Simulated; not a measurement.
# Co: one candidate structure, part 2 of 3

Aim: relax Co from this start, alpha-boron type (R-3m, No. 166), and see where it ends.

DFT PBE, scalar-relativistic, plane waves, PAW.

## 3. Rough relaxation on the coarse mesh

input.yaml

```yaml
crystal:
  lattice:
    - [2.8618342082, 1.6522807505, 4.8805782458]
    - [-2.8618342082, 1.6522807505, 4.8805782458]
    - [0.0, -3.3045615009, 4.8805782458]
  atoms:
    - { symbol: Co, position: [0.01019, 0.65361, 0.01019], spin: 0.38 }
    - { symbol: Co, position: [0.01019, 0.01019, 0.65361], spin: 0.38 }
    - { symbol: Co, position: [0.65361, 0.01019, 0.01019], spin: 0.38 }
    - { symbol: Co, position: [0.98981, 0.34639, 0.98981], spin: 0.38 }
    - { symbol: Co, position: [0.34639, 0.98981, 0.98981], spin: 0.38 }
    - { symbol: Co, position: [0.98981, 0.98981, 0.34639], spin: 0.38 }
    - { symbol: Co, position: [0.22118, 0.6306, 0.22118], spin: 0.67 }
    - { symbol: Co, position: [0.22118, 0.22118, 0.6306], spin: 0.67 }
    - { symbol: Co, position: [0.6306, 0.22118, 0.22118], spin: 0.67 }
    - { symbol: Co, position: [0.77882, 0.3694, 0.77882], spin: 0.67 }
    - { symbol: Co, position: [0.3694, 0.77882, 0.77882], spin: 0.67 }
    - { symbol: Co, position: [0.77882, 0.77882, 0.3694], spin: 0.67 }
basis:
  ecutwfc: 420
kpoints:
  mp_grid: { grid: [6, 6, 6] }
hamiltonian:
  xc: pbe
scf:
  occupations: { method: gaussian, width: 0.1 }
  lower_state_search: "off"
output:
  forces: true
  stress: true
  eigenvalues: true
  populations: true
magnetization:
  spin_polarized: true
relax:
  adjacent_minimum: "off"
  f_tol: 0.04
  max_steps: 70
  cell: { stress_tol: 0.4 }
```

Standard output:

```text
Warning: RAYON_NUM_THREADS=4 ignored (pool sized by the plan → 4); use --threads N
Engine: dft, x86_64-unknown-linux-gnu
Pseudopotentials: kind: paw
Pseudopotential: Co, paw, valence charge 17, recommended cutoff 420 eV (normal), Co.paw
Functional definition: PBE
  parameter kappa = 0.804
  parameter beta = 0.06672455060314922
  exchange = pbe_x(kappa = kappa, mu = beta*pi^2/3)
  correlation = pbe_c(beta = beta)
Crystal: 12 atoms, lattice volume = 138.468 Å³
Basis set: ecut = 420 eV, 2729 PW (Γ), exchange–correlation on 80×80×80 points (8 copies of the dense FFT grid, shifted against one another)
Bands: 127, of which v1, the nominal top of the filled ones, is band 102 counted from 1 (101 counted from 0)
Symmetry: 12 space group operations
Space group: R-3m (ITA 166), of the structure as read, at distance tolerance 5.2e-5 Å
Magnetic group: BNS 166.97 (UNI 1327), of the structure as read, at distance tolerance 5.2e-5 Å
k-points: 32 of 216
Non-local potential: Co, projectors of the file, l = 0: 3, l = 1: 2, l = 2: 3, l = 3: 1
PAW form: soft (Blöchl's): semilocal exchange-correlation on the pseudo side does not see the compensation charge
PAW one-centre angular grid: Co, 590 points (default); XC on 64 Gauss nodes
Initial density: superposition of atomic densities (chi_scale 0.1, normalization cell)
Starting moments: Σ|m| = 6.3 μB on 12 of 12 sites
Initial wavefunctions: pseudopotential atomic-orbital guess
Functional: x = pbe(κ = 0.804, μ = 0.2195149727645171), c = pbe(β = 0.06672455060314922)
SCF iter   1: F=—  HF=-61497.708270 eV  |F-HF|=—  |Δ(HF+E_count)|=         —  Δρ=3.59e-2 (↑3.49e-2 ↓3.59e-2)  dr2=1.45e1  dr2_m=1.11e-1  M=5.064 μB ∫|m|=5.122 μB  β_m=0.30  ethr=3.10e-3  ⟨swp⟩=6.0  Hψ=27278  notcnv=0  defer=196
preconditioner: auto → Kerker (q_TF=auto, 2.910 Å⁻¹)  [metal: Δε(μ)=0.003 eV  Ē_g=6.703 eV  σ=0.100 eV  W_gap=0.02  n_scr=58 (ndim 8)  ℏωp=32.8 eV  f_vac=0.029  D(μ)=17.94/eV (n_scr^D=270)]
spin=Collinear: Kerker preconditioning applied to the charge; magnetization (m = ρ↑ − ρ↓) channel mixes plain (no charge-response kernel on spin).
SCF iter   2: F=—  HF=-61496.479324 eV  |F-HF|=—  |Δ(HF+E_count)|=    1.23e0  Δρ=3.09e-2 (↑2.66e-2 ↓3.09e-2)  dr2=9.89e0  dr2_m=8.58e-2  M=4.810 μB ∫|m|=4.901 μB  β_m=0.30  ethr=3.10e-3  ⟨swp⟩=2.0  Hψ=10080  notcnv=0  defer=728
SCF iter   3: F=—  HF=-61495.771868 eV  |F-HF|=—  |Δ(HF+E_count)|=   7.07e-1  Δρ=6.46e-2 (↑5.98e-2 ↓6.46e-2)  dr2=2.23e1  dr2_m=5.65e-2  M=5.287 μB ∫|m|=5.399 μB  β_m=0.30  ethr=3.10e-3  ⟨swp⟩=2.1  Hψ=11178  notcnv=0  defer=728
SCF iter   4: F=—  HF=-61494.103969 eV  |F-HF|=—  |Δ(HF+E_count)|=    1.67e0  Δρ=1.56e-2 (↑1.20e-2 ↓1.56e-2)  dr2=1.19e0  dr2_m=2.27e-2  M=4.995 μB ∫|m|=5.130 μB  β_m=0.30  ethr=3.10e-3  ⟨swp⟩=2.9  Hψ=13302  notcnv=0  defer=724
SCF iter   5: F=—  HF=-61493.893456 eV  |F-HF|=—  |Δ(HF+E_count)|=   2.11e-1  Δρ=8.76e-3 (↑6.67e-3 ↓8.76e-3)  dr2=2.77e-1  dr2_m=1.35e-2  M=5.094 μB ∫|m|=5.244 μB  β_m=1.00  ethr=5.81e-4  ⟨swp⟩=2.0  Hψ=11388  notcnv=0  defer=724
SCF iter   6: F=—  HF=-61493.966928 eV  |F-HF|=—  |Δ(HF+E_count)|=   7.35e-2  Δρ=6.94e-3 (↑6.94e-3 ↓6.14e-3)  dr2=1.67e-1  dr2_m=7.43e-4  M=4.988 μB ∫|m|=5.203 μB  β_m=0.30  ethr=1.36e-4  ⟨swp⟩=2.2  Hψ=15487  notcnv=0  defer=719
SCF iter   7: F=—  HF=-61493.970107 eV  |F-HF|=—  |Δ(HF+E_count)|=   3.18e-3  Δρ=4.77e-3 (↑4.77e-3 ↓4.58e-3)  dr2=6.90e-2  dr2_m=5.30e-4  M=5.033 μB ∫|m|=5.250 μB  β_m=0.30  ethr=8.17e-5  ⟨swp⟩=1.8  Hψ=7960  notcnv=0  defer=716
Mixer restart at iter 7: flushing history
spin-set hold released at iteration 7 (site moments contracting): the magnetisation degrees of freedom join the quasi-Newton model from the next iteration; the mixer history was flushed
SCF iter   8: F=—  HF=-61493.957682 eV  |F-HF|=—  |Δ(HF+E_count)|=   1.24e-2  Δρ=4.83e-3 (↑3.28e-3 ↓4.83e-3)  dr2=6.24e-2  dr2_m=2.55e-3  M=5.111 μB ∫|m|=5.328 μB  β_m=0.52  ethr=3.38e-5  ⟨swp⟩=1.0  Hψ=7418  notcnv=0  defer=716
SCF iter   9: F=—  HF=-61493.963160 eV  |F-HF|=—  |Δ(HF+E_count)|=   5.48e-3  Δρ=9.26e-3 (↑8.98e-3 ↓9.26e-3)  dr2=4.30e-1  dr2_m=5.75e-4  M=5.027 μB ∫|m|=5.253 μB  β_m=0.24  ethr=3.06e-5  ⟨swp⟩=2.0  Hψ=11467  notcnv=0  defer=716  recentre
SCF iter  10: F=—  HF=-61493.950170 eV  |F-HF|=—  |Δ(HF+E_count)|=   1.30e-2  Δρ=2.74e-3 (↑1.78e-3 ↓2.74e-3)  dr2=1.84e-2  dr2_m=3.17e-3  M=5.174 μB ∫|m|=5.397 μB  β_m=0.62  ethr=3.06e-5  ⟨swp⟩=1.8  Hψ=9833  notcnv=0  defer=716
SCF iter  11: F=—  HF=-61493.953779 eV  |F-HF|=—  |Δ(HF+E_count)|=   3.61e-3  Δρ=3.01e-3 (↑1.09e-3 ↓3.01e-3)  dr2=1.19e-2  dr2_m=3.35e-3  M=5.348 μB ∫|m|=5.583 μB  β_m=0.60  ethr=9.04e-6  ⟨swp⟩=2.0  Hψ=11611  notcnv=0  defer=716
SCF iter  12: F=—  HF=-61493.953930 eV  |F-HF|=—  |Δ(HF+E_count)|=   1.50e-4  Δρ=1.73e-3 (↑1.73e-3 ↓8.23e-4)  dr2=2.13e-3  dr2_m=1.82e-3  M=5.541 μB ∫|m|=5.791 μB  β_m=0.70  ethr=5.84e-6  ⟨swp⟩=2.0  Hψ=10903  notcnv=0  defer=716
SCF iter  13: F=—  HF=-61493.954462 eV  |F-HF|=—  |Δ(HF+E_count)|=   5.32e-4  Δρ=1.46e-3 (↑9.16e-4 ↓1.46e-3)  dr2=4.13e-3  dr2_m=2.03e-4  M=5.682 μB ∫|m|=5.947 μB  β_m=0.85  ethr=1.04e-6  ⟨swp⟩=2.4  Hψ=14669  notcnv=0  defer=716
SCF iter  14: F=—  HF=-61493.954949 eV  |F-HF|=—  |Δ(HF+E_count)|=   4.87e-4  Δρ=1.14e-3 (↑6.56e-4 ↓1.14e-3)  dr2=2.90e-3  dr2_m=2.74e-4  M=5.739 μB ∫|m|=6.007 μB  β_m=0.92  ethr=1.04e-6  ⟨swp⟩=2.1  Hψ=10976  notcnv=0  defer=716
SCF iter  15: F=—  HF=-61493.954990 eV  |F-HF|=—  |Δ(HF+E_count)|=   4.10e-5  Δρ=7.42e-4 (↑6.14e-4 ↓7.42e-4)  dr2=1.94e-3  dr2_m=1.06e-4  M=5.769 μB ∫|m|=6.041 μB  β_m=0.96  ethr=1.04e-6  ⟨swp⟩=1.1  Hψ=7419  notcnv=0  defer=716
SCF iter  16: F=—  HF=-61493.954956 eV  |F-HF|=—  |Δ(HF+E_count)|=   3.43e-5  Δρ=2.06e-4 (↑1.73e-4 ↓2.06e-4)  dr2=6.51e-5  dr2_m=2.23e-5  M=5.782 μB ∫|m|=6.056 μB  β_m=0.89  ethr=9.53e-7  ⟨swp⟩=1.1  Hψ=7441  notcnv=0  defer=716
SCF iter  17: F=—  HF=-61493.954956 eV  |F-HF|=—  |Δ(HF+E_count)|=   1.34e-7  Δρ=2.19e-4 (↑1.89e-4 ↓2.19e-4)  dr2=2.09e-4  dr2_m=4.60e-7  M=5.798 μB ∫|m|=6.075 μB  β_m=0.89  ethr=3.19e-8  ⟨swp⟩=2.0  Hψ=11060  notcnv=0  defer=718
SCF iter  18: F=—  HF=-61493.954953 eV  |F-HF|=—  |Δ(HF+E_count)|=   3.29e-6  Δρ=1.74e-4 (↑1.60e-4 ↓1.74e-4)  dr2=1.14e-4  dr2_m=7.07e-6  M=5.804 μB ∫|m|=6.081 μB  β_m=0.77  ethr=3.19e-8  ⟨swp⟩=2.0  Hψ=10668  notcnv=0  defer=718
SCF iter  19: F=—  HF=-61493.954953 eV  |F-HF|=—  |Δ(HF+E_count)|=   8.96e-7  Δρ=1.70e-4 (↑1.45e-4 ↓1.70e-4)  dr2=1.10e-4  dr2_m=4.26e-6  M=5.808 μB ∫|m|=6.085 μB  β_m=0.89  ethr=3.19e-8  ⟨swp⟩=1.0  Hψ=7405  notcnv=0  defer=718
SCF iter  20: F=—  HF=-61493.954950 eV  |F-HF|=—  |Δ(HF+E_count)|=   3.15e-6  Δρ=4.44e-5 (↑4.44e-5 ↓4.01e-5)  dr2=7.07e-6  dr2_m=3.90e-7  M=5.810 μB ∫|m|=6.088 μB  β_m=0.83  ethr=3.19e-8  ⟨swp⟩=1.0  Hψ=7407  notcnv=0  defer=718
SCF iter  21: F=—  HF=-61493.954950 eV  |F-HF|=—  |Δ(HF+E_count)|=   2.62e-7  Δρ=1.34e-5 (↑1.18e-5 ↓1.34e-5)  dr2=8.49e-7  dr2_m=2.82e-9  M=5.811 μB ∫|m|=6.089 μB  β_m=0.91  ethr=3.46e-9  ⟨swp⟩=1.4  Hψ=7851  notcnv=0  defer=718
SCF iter  22: F=—  HF=-61493.954950 eV  |F-HF|=—  |Δ(HF+E_count)|=   8.05e-9  Δρ=7.91e-6 (↑7.32e-6 ↓7.91e-6)  dr2=3.03e-7  dr2_m=6.11e-10  M=5.812 μB ∫|m|=6.090 μB  β_m=0.87  ethr=4.16e-10  ⟨swp⟩=1.0  Hψ=7406  notcnv=0  defer=718
SCF iter  23: F=-61493.954950 eV  HF=-61493.954950 eV  |F-HF|=1.67e-8  |Δ(HF+E_count)|=   9.91e-9  Δρ=2.20e-6 (↑2.20e-6 ↓2.14e-6)  dr2=1.92e-8  dr2_m=1.12e-9  M=5.812 μB ∫|m|=6.090 μB  ethr=4.90e-11  ⟨swp⟩=9.2  Hψ=29808  notcnv=0
SCF 1 converged in 23 iterations: F = -61493.954950 eV  dr2 = 1.92e-8
relax step   1: F+E_penalty+E_count = -61493.95495003 eV  Δ(F+E_penalty+E_count) = +0.000e0 eV  max|allowed force component| = 6.084e0 eV/Å  Δτ_max = 0.0000 Å  P = +64.618 GPa  Ω = 138.468 Å³  (23 SCF iters, dr2 threshold 1.00e-7 eV, accepted)
[... from here on, the SCF cycles and remarks between the steps are left out, and one step in 2 is shown ...]
relax step   2: F+E_penalty+E_count = -61500.10761377 eV  Δ(F+E_penalty+E_count) = -6.153e0 eV  max|allowed force component| = 2.855e0 eV/Å  Δτ_max = 0.0507 Å  P = +24.321 GPa  Ω = 155.110 Å³  energy of the carried Pulay correction = -2.300e-2 eV  (22 SCF iters, dr2 threshold 1.20e-6 eV, accepted)
relax step   4: F+E_penalty+E_count = -61502.67193447 eV  Δ(F+E_penalty+E_count) = -4.194e-1 eV  max|allowed force component| = 2.510e-1 eV/Å  Δτ_max = 0.0444 Å  P = -3.466 GPa  Ω = 177.661 Å³  energy of the carried Pulay correction = -5.033e-2 eV  (16 SCF iters, dr2 threshold 1.20e-6 eV, accepted)
relax step   6: F+E_penalty+E_count = -61502.73753186 eV  Δ(F+E_penalty+E_count) = -1.342e-2 eV  max|allowed force component| = 8.376e-2 eV/Å  Δτ_max = 0.0209 Å  P = +0.022 GPa  Ω = 173.667 Å³  energy of the carried Pulay correction = -4.577e-2 eV  (10 SCF iters, dr2 threshold 9.93e-7 eV, accepted)
relax step   8: F+E_penalty+E_count = -61503.16446231 eV  Δ(F+E_penalty+E_count) = -4.240e-1 eV  max|allowed force component| = 3.072e-2 eV/Å  Δτ_max = 0.0000 Å  P = +4.968 GPa  Ω = 173.560 Å³  stress off target by 8.56e0 GPa  SCF on the basis re-selected at this cell (its energy is not comparable with the rows above)  (14 SCF iters)
relax step  10: F+E_penalty+E_count = -61503.45624411 eV  Δ(F+E_penalty+E_count) = -1.288e-1 eV  max|allowed force component| = 6.620e-2 eV/Å  Δτ_max = 0.0307 Å  P = -0.304 GPa  Ω = 179.781 Å³  energy of the carried Pulay correction = -7.164e-3 eV  (16 SCF iters, dr2 threshold 1.20e-6 eV, accepted)
relax step  12: F+E_penalty+E_count = -61503.48509084 eV  Δ(F+E_penalty+E_count) = -2.885e-2 eV  max|allowed force component| = 6.697e-2 eV/Å  Δτ_max = 0.0358 Å  P = +0.245 GPa  Ω = 177.222 Å³  energy of the carried Pulay correction = -3.956e-3 eV  (17 SCF iters, accepted)
relax step  14: F+E_penalty+E_count = -61503.54013241 eV  Δ(F+E_penalty+E_count) = -4.803e-2 eV  max|allowed force component| = 3.513e-2 eV/Å  Δτ_max = 0.0000 Å  P = +0.596 GPa  Ω = 175.666 Å³  stress off target by 1.72e0 GPa  SCF on the basis re-selected at this cell (its energy is not comparable with the rows above)  (12 SCF iters)
relax step  16: F+E_penalty+E_count = -61504.03999042 eV  Δ(F+E_penalty+E_count) = -4.085e-1 eV  max|allowed force component| = 5.220e-1 eV/Å  Δτ_max = 0.1422 Å  P = +1.987 GPa  Ω = 165.416 Å³  energy of the carried Pulay correction = +5.747e-3 eV  (15 SCF iters, dr2 threshold 1.20e-6 eV, accepted)
relax step  18: F+E_penalty+E_count = -61504.50588578 eV  Δ(F+E_penalty+E_count) = +1.312e-1 eV  max|allowed force component| = 1.080e0 eV/Å  Δτ_max = 0.1180 Å  P = -1.645 GPa  Ω = 165.732 Å³  energy of the carried Pulay correction = +5.556e-3 eV  (17 SCF iters, dr2 threshold 1.20e-6 eV, rejected (line search))
relax step  20: F+E_penalty+E_count = -61504.81379358 eV  Δ(F+E_penalty+E_count) = -5.570e-2 eV  max|allowed force component| = 1.020e-1 eV/Å  Δτ_max = 0.0259 Å  P = +0.828 GPa  Ω = 161.118 Å³  energy of the carried Pulay correction = +6.897e-3 eV  (15 SCF iters, dr2 threshold 1.20e-6 eV, accepted)
relax step  22: F+E_penalty+E_count = -61504.82114944 eV  Δ(F+E_penalty+E_count) = -7.356e-3 eV  max|allowed force component| = 2.346e-2 eV/Å  Δτ_max = 0.0115 Å  P = -0.363 GPa  Ω = 161.744 Å³  energy of the carried Pulay correction = +6.739e-3 eV  (17 SCF iters, accepted)
relax step  24: F+E_penalty+E_count = -61505.04494393 eV  Δ(F+E_penalty+E_count) = -2.227e-1 eV  max|allowed force component| = 3.925e-2 eV/Å  Δτ_max = 0.0000 Å  P = +2.607 GPa  Ω = 161.210 Å³  stress off target by 7.07e0 GPa  SCF on the basis re-selected at this cell (its energy is not comparable with the rows above)  (11 SCF iters)
relax step  26: F+E_penalty+E_count = -61505.36683666 eV  Δ(F+E_penalty+E_count) = -1.856e-1 eV  max|allowed force component| = 8.006e-2 eV/Å  Δτ_max = 0.0236 Å  P = +1.260 GPa  Ω = 161.463 Å³  energy of the carried Pulay correction = -5.347e-4 eV  (13 SCF iters, dr2 threshold 1.20e-6 eV, accepted)
relax step  28: F+E_penalty+E_count = -61505.59491605 eV  Δ(F+E_penalty+E_count) = -5.135e-2 eV  max|allowed force component| = 8.483e-2 eV/Å  Δτ_max = 0.0245 Å  P = -0.624 GPa  Ω = 161.305 Å³  energy of the carried Pulay correction = -8.051e-4 eV  (13 SCF iters, dr2 threshold 1.20e-6 eV, accepted)
relax step  30: F+E_penalty+E_count = -61505.59875249 eV  Δ(F+E_penalty+E_count) = -3.836e-3 eV  max|allowed force component| = 8.253e-3 eV/Å  Δτ_max = 0.0047 Å  P = +0.102 GPa  Ω = 160.667 Å³  energy of the carried Pulay correction = -1.928e-4 eV  (19 SCF iters, accepted)
relax step  32: F+E_penalty+E_count = -61505.69190512 eV  Δ(F+E_penalty+E_count) = -2.688e-2 eV  max|allowed force component| = 3.668e-2 eV/Å  Δτ_max = 0.0109 Å  P = +0.106 GPa  Ω = 161.502 Å³  energy of the carried Pulay correction = -7.972e-4 eV  (12 SCF iters, dr2 threshold 1.20e-6 eV, accepted)
relax step  34: F+E_penalty+E_count = -61505.69690576 eV  Δ(F+E_penalty+E_count) = -1.454e-3 eV  max|allowed force component| = 6.570e-3 eV/Å  Δτ_max = 0.0000 Å  P = +0.077 GPa  Ω = 161.552 Å³  stress off target by 1.64e-1 GPa  SCF on the basis re-selected at this cell (its energy is not comparable with the rows above)  (9 SCF iters)
[... 1 line left out ...]
SCF converged after 9 iterations
Magnetization: 21.7605 μB (112.8803 up, 91.1197 down)
Absolute magnetization: 23.1249 μB (∫|ρ↑−ρ↓|, with the PAW one-centre terms)
Spin contamination: 0.3510 ħ² per cell (⟨S²⟩ above its minimum at these occupations)
Per-site moments (μB) at R_I (Å): [(1.87421125340974, 0.9409433524340207), (1.8742112534097406, 0.9409433524340179), (1.874211253409741, 0.9409433524340215), (1.8742112534097415, 0.9409433524340207), (1.8742112534097426, 0.9409433524340215), (1.874211253409741, 0.9409433524340179), (1.8239213008797142, 0.9606475495217162), (1.8239213008797157, 0.9606475495217164), (1.8239213008797137, 0.9606475495217162), (1.823921300879713, 0.9606475495217158), (1.823921300879714, 0.9606475495217159), (1.8239213008797146, 0.9606475495217158)]
Free energy (F): -61505.696906 eV
Harris-Foulkes:  -61505.696906 eV  (|F-HF|=6.55e-10)
Internal energy: -61505.619794 eV  (E = F + TS)
E sigma→0 (E₀):  -61505.658350 eV
Entropy (-TS):   -0.077112 eV (-6.426 meV/atom)
Fermi energy:    14.347671 eV
--- Per-component energies (eV) ---
  E_band       = -3817.623384
  E_kinetic    = 5435.366691
  E_local      = -40828.391629  (includes V_loc(G=0)·N_el)
  E_nonlocal   = 5477.382623
  E_hartree    = 17223.449025
  E_xc         = -1895.555923
  E_vxc        = -2445.064021  (∫ρ·V_xc dr)
  E_paw        = -18204.845874  (= ΣΔE_a)
  E_vpaw       = -5903.822448  (= ΣTr[D̂ρ^β])
  E_aug_tail   = 0.000991  (compensation charges beyond the density's cutoff)
  E_ewald      = -28713.025696
  E_smearing   = -0.077112  (= −TS)
  E_closure    = 0.000000  (closes the sum)
  Σ components = -61505.696906   (vs F -61505.696906, Δ=0.00e0)
--- Forces (eV/Å), atoms counted from 1 ---
  atom   1  Co    -0.00568987     0.00328505     0.00253093
  atom   2  Co     0.00000000    -0.00657010     0.00253093
  atom   3  Co     0.00568987     0.00328505     0.00253093
  atom   4  Co     0.00568987    -0.00328505    -0.00253093
  atom   5  Co    -0.00568987    -0.00328505    -0.00253093
  atom   6  Co    -0.00000000     0.00657010    -0.00253093
  atom   7  Co     0.00185388    -0.00107034    -0.00095063
  atom   8  Co     0.00000000     0.00214067    -0.00095063
  atom   9  Co    -0.00185388    -0.00107034    -0.00095063
  atom  10  Co    -0.00185388     0.00107034     0.00095063
  atom  11  Co     0.00185388     0.00107034     0.00095063
  atom  12  Co    -0.00000000    -0.00214067     0.00095063
  max |Σ_I F_I| component: 6.51e-18 eV/Å
--- Stress (GPa, compression-positive) ---
        0.034000      -0.000000       0.000000
       -0.000000       0.034000       0.000000
        0.000000       0.000000       0.163874
  P = ⅓ Tr σ = 0.0773 GPa (0.773 kbar)
--- Band table (eV; the first three rows and the last of 64) ---
[... 4 lines left out ...]
--- Relaxed structure (29 steps of the walk, 25 accepted, 5 SCFs on fresh bases) ---
  F+E_penalty+E_count = -61505.69690576 eV   max|allowed force component| = 6.570e-3 eV/Å   (the final SCF, on the basis selected at the relaxed cell)
  cell:  # Å, volume = 161.5521 Å³
    - [2.4178230927618696, 1.3959308134862014, 7.9776124910997765]
    - [-2.4178230927618696, 1.3959308134862014, 7.9776124910997765]
    - [-1.018459891077137e-33, -2.7918616268906753, 7.977612491114077]
  atoms:
    - { symbol: Co, position: [0.05132893982255918, 0.5402568614349985, 0.051328939822559094] }
    - { symbol: Co, position: [0.051328939822559067, 0.051328939822559067, 0.5402568614349985] }
    - { symbol: Co, position: [0.5402568614349986, 0.05132893982255915, 0.051328939822559094] }
    - { symbol: Co, position: [0.948671060177441, 0.4597431385650016, 0.9486710601774411] }
    - { symbol: Co, position: [0.4597431385650016, 0.948671060177441, 0.9486710601774411] }
    - { symbol: Co, position: [0.9486710601774411, 0.9486710601774411, 0.45974313856500176] }
    - { symbol: Co, position: [0.21280893510673804, 0.6944079717084694, 0.2128089351067381] }
    - { symbol: Co, position: [0.21280893510673804, 0.21280893510673804, 0.6944079717084695] }
    - { symbol: Co, position: [0.6944079717084694, 0.21280893510673804, 0.2128089351067381] }
    - { symbol: Co, position: [0.787191064893262, 0.30559202829153076, 0.7871910648932618] }
    - { symbol: Co, position: [0.30559202829153076, 0.787191064893262, 0.787191064893262] }
    - { symbol: Co, position: [0.7871910648932617, 0.7871910648932617, 0.30559202829153054] }
--- Löwdin populations: 12 sites ---
  site symbol       q [e]    m [muB]
     0     Co     16.7972     1.8909
     1     Co     16.7972     1.8909
     2     Co     16.7972     1.8909
     3     Co     16.7972     1.8909
     4     Co     16.7972     1.8909
     5     Co     16.7972     1.8909
     6     Co     16.8103     1.8336
     7     Co     16.8103     1.8336
     8     Co     16.8103     1.8336
     9     Co     16.8103     1.8336
    10     Co     16.8103     1.8336
    11     Co     16.8103     1.8336
  spilling = 0.011543 (of n_electrons = 204.000000)
```

Wall time 24 min (4 threads of an x86-64 CPU, shared host); peak memory 1.6 GiB.

Step by step:

| step | E - E(step 1) (eV/cell) | largest force component (eV/Å) | pressure (GPa) | volume (Å³) |
| --- | --- | --- | --- | --- |
| 1 | 0.0000 | 6.0837 | 64.62 | 138.47 |
| 2 | -6.1527 | 2.8553 | 24.32 | 155.11 |
| 3 | -8.2976 | 0.9700 | 10.20 | 166.92 |
| 4 | -8.7170 | 0.2510 | -3.47 | 177.66 |
| 5 | -8.7692 | 0.1260 | -0.32 | 174.76 |
| 6 | -8.7826 | 0.0838 | 0.02 | 173.67 |
| 7 | -8.7855 | 0.0208 | 0.13 | 173.56 |
| 8 | -9.2095 | 0.0307 | 4.97 | 173.56 |
| 9 | -9.3725 | 0.0368 | 1.99 | 177.22 |
| 10 | -9.5013 | 0.0662 | -0.30 | 179.78 |
| 11 | -9.5013 | 0.1707 | -1.66 | 178.55 |
| 12 | -9.5301 | 0.0670 | 0.25 | 177.22 |
| 13 | -9.5372 | 0.0361 | -0.03 | 175.67 |
| 14 | -9.5852 | 0.0351 | 0.60 | 175.67 |
| 15 | -9.6766 | 0.1444 | 0.83 | 172.27 |
| 16 | -10.0850 | 0.5220 | 1.99 | 165.42 |
| 17 | -10.6822 | 0.3844 | 4.67 | 159.01 |
| 18 | -10.5509 | 1.0796 | -1.64 | 165.73 |
| 19 | -10.8031 | 0.1920 | 1.99 | 160.86 |
| 20 | -10.8588 | 0.1020 | 0.83 | 161.12 |
| 21 | -10.8272 | 0.2834 | 0.30 | 159.28 |
| 22 | -10.8662 | 0.0235 | -0.36 | 161.74 |
| 23 | -10.8673 | 0.0069 | 0.02 | 161.21 |
| 24 | -11.0900 | 0.0393 | 2.61 | 161.21 |
| 25 | -11.2263 | 0.0398 | 2.42 | 160.94 |
| 26 | -11.4119 | 0.0801 | 1.26 | 161.46 |
| 27 | -11.5886 | 0.0694 | 1.02 | 160.70 |
| 28 | -11.6400 | 0.0848 | -0.62 | 161.31 |
| 29 | -9.4002 | 3.0508 | 20.44 | 146.12 |
| 30 | -11.6438 | 0.0083 | 0.10 | 160.67 |
| 31 | -11.7101 | 0.0101 | 1.02 | 160.67 |
| 32 | -11.7370 | 0.0367 | 0.11 | 161.50 |
| 33 | -11.7405 | 0.0065 | 0.06 | 161.55 |
| 34 | -11.7420 | 0.0066 | 0.08 | 161.55 |

Step 1 is the start. Steps 8, 14, 24, 31, 34 each repeat the geometry before them on a plane-wave basis chosen anew, so the energy can jump there without any move. The walk judges its steps with a correction for the finite basis (Pulay term) that this column leaves out, so accepted steps can climb here and lower ones be refused.

Lengths and angles in the start's conventional setting:

|  | before | after | change |
| --- | --- | --- | --- |
| a (Å) | 5.724 | 4.836 | -15.5 % |
| b (Å) | 5.724 | 4.836 | -15.5 % |
| c (Å) | 14.642 | 23.933 | +63.5 % |
| volume (Å³/atom) | 11.54 | 13.46 | +16.7 % |
| shortest distance (Å) | 1.945 | 2.281 | +17.3 % |
| space group (0.01 Å) | R-3m | R-3m | same |

The run keeps the 12 symmetry operations of the start, so it could not have lowered the symmetry.

Per atom:

```
atom  moment in the atom's sphere (μB)  Löwdin electrons
 Co1                              1.87             16.80
 Co2                              1.87             16.80
 Co3                              1.87             16.80
 Co4                              1.87             16.80
 Co5                              1.87             16.80
 Co6                              1.87             16.80
 Co7                              1.82             16.81
 Co8                              1.82             16.81
 Co9                              1.82             16.81
Co10                              1.82             16.81
Co11                              1.82             16.81
Co12                              1.82             16.81
```

The Löwdin counts miss 2.35 of the 204 electrons, which the atomic orbitals do not span, so they are no charges.

[end of part 2 of 3]
